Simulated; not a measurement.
# Si2H6 (disilane) at PBE/aug-cc-pVDZ

What is the electronic atomisation energy of Si2H6 (disilane) at PBE/aug-cc-pVDZ? 

The results are computed with an electronic-structure code.

35 further runs of the same task are left out: 7 that didn't finish, 28 set aside as unsound or not needed. Runs told in other sessions of the task aren't counted.

## Step 1: The molecule

Si2H6: 8 atoms, total charge 0, spin state singlet. SMILES: `[SiH3][SiH3]`. The coordinates come from a PBE0-D4/def2-TZVP relaxation.

Bond lengths: Si1–Si2 2.338 Å, Si1–H3 1.488 Å, Si1–H4 1.488 Å, Si1–H5 1.488 Å, Si2–H6 1.488 Å, Si2–H7 1.488 Å, Si2–H8 1.488 Å. Some angles: Si1–Si2–H6 110.3°, Si1–Si2–H7 110.3°, Si1–Si2–H8 110.3°, Si2–Si1–H3 110.3°, Si2–Si1–H4 110.3°, Si2–Si1–H5 110.3°, H6–Si2–H7 108.7°, H6–Si2–H8 108.7°, H7–Si2–H8 108.7°, H3–Si1–H4 108.7°.

## Step 2: The energy at PBE/aug-cc-pVDZ

Input file input.yaml:

```yaml
crystal:
  periodic: [false, false, false]
  atoms:
    - {symbol: Si, position_ang: [-0.340500, 0.490200, -1.004900]}
    - {symbol: Si, position_ang: [0.363500, -0.504400, 0.991000]}
    - {symbol: H, position_ang: [0.833900, 0.948200, -1.794900]}
    - {symbol: H, position_ang: [-1.112900, -0.483900, -1.821900]}
    - {symbol: H, position_ang: [-1.208000, 1.664100, -0.717900]}
    - {symbol: H, position_ang: [1.139000, 0.468600, 1.806300]}
    - {symbol: H, position_ang: [1.228100, -1.680500, 0.704000]}
    - {symbol: H, position_ang: [-0.811000, -0.959200, 1.782600]}
basis:
  gaussian: {orbitals: aug-cc-pVDZ}
hamiltonian: {xc: {name: PBE}}
output: {orbitals: {seedname: orbitals}}
accuracy: high
```

On the command line:

```console
$ dft run input.yaml --threads 1 --pin off --max-ram 3480MiB --events-out events.jsonl --progress --plain --runs-dir runs
```

What it wrote:

```text
Warning: RAYON_NUM_THREADS=1 ignored (pool sized by the plan → 1); use --threads N
Functional definition: PBE
  name "PBE"
  parameter kappa = 0.804
  parameter beta = 0.06672455060314922
  exchange = pbe_x(kappa = kappa, mu = beta*pi^2/3)
  correlation = pbe_c(beta = beta)
2209 factors; integrals over basis functions are off by at most 3.3e-9 eV
mean field evaluation 1: about -15842.2782 eV, gradient 1.8e1 eV
mean field evaluation 2: about -15843.3161 eV, gradient 1.0e1 eV
mean field evaluation 4: about -15843.7663 eV, gradient 4.5e-1 eV
mean field evaluation 8: about -15843.7634 eV, gradient 4.1e-4 eV
mean field evaluation 16: about -15843.7634 eV, gradient 4.1e-8 eV
mean field -15843.76344871 eV, -582.2475674515 hartree, gradient 4.1e-8 eV, S^2 0.000000; 0 other end points of the search recorded, 0 dependent functions left out
reference -15843.76345840 eV, -582.2475678076 hartree; 17, 17 occupied and 91, 91 virtual orbitals, 2209 factors
Total energy: -15843.76345840 eV, -582.2475678076 hartree
```

It took 8.1 s on 1 thread of Arm Neoverse V1, shared host; peak memory 0.3 GiB.

## Step 3: The H atom at the same level

Input file run.yaml:

```yaml
crystal:
  periodic: [false, false, false]
  atoms:
    - {symbol: H, position_ang: [0.000000, 0.000000, 0.000000]}
basis:
  gaussian: {orbitals: aug-cc-pVDZ}
magnetization: {spin_polarized: true, initial_magnetization: 1}
hamiltonian: {xc: {name: PBE}}
accuracy: high
```

Run the same way, it converges to -0.49922 Eh (log not shown).

## Step 4: The Si atom

Input file job.yaml:

```yaml
crystal:
  periodic: [false, false, false]
  atoms:
    - {symbol: Si, position_ang: [0.000000, 0.000000, 0.000000]}
basis:
  gaussian: {orbitals: aug-cc-pVDZ}
total_charge: 0
magnetization: {spin_polarized: true, initial_magnetization: 2}
hamiltonian: {xc: {name: PBE}}
accuracy: high
```

Run the same way, it converges to -289.22031 Eh (log not shown).

## Step 5: What came out

At PBE/aug-cc-pVDZ:

```
                     quantity          value
       molecule: total energy  -582.24757 Eh
        molecule: HOMO energy       -7.28 eV
        molecule: LUMO energy       -0.63 eV
      molecule: HOMO–LUMO gap        6.65 eV
         H atom: total energy    -0.49922 Eh
                 H atom: ⟨S²⟩          0.750
        Si atom: total energy  -289.22031 Eh
                Si atom: ⟨S²⟩          2.004
electronic atomisation energy      22.085 eV
```

**Reading.** Taking the molecule apart into free atoms costs 22.08 eV (2131 kJ/mol), before zero-point energy and without spin-orbit coupling.
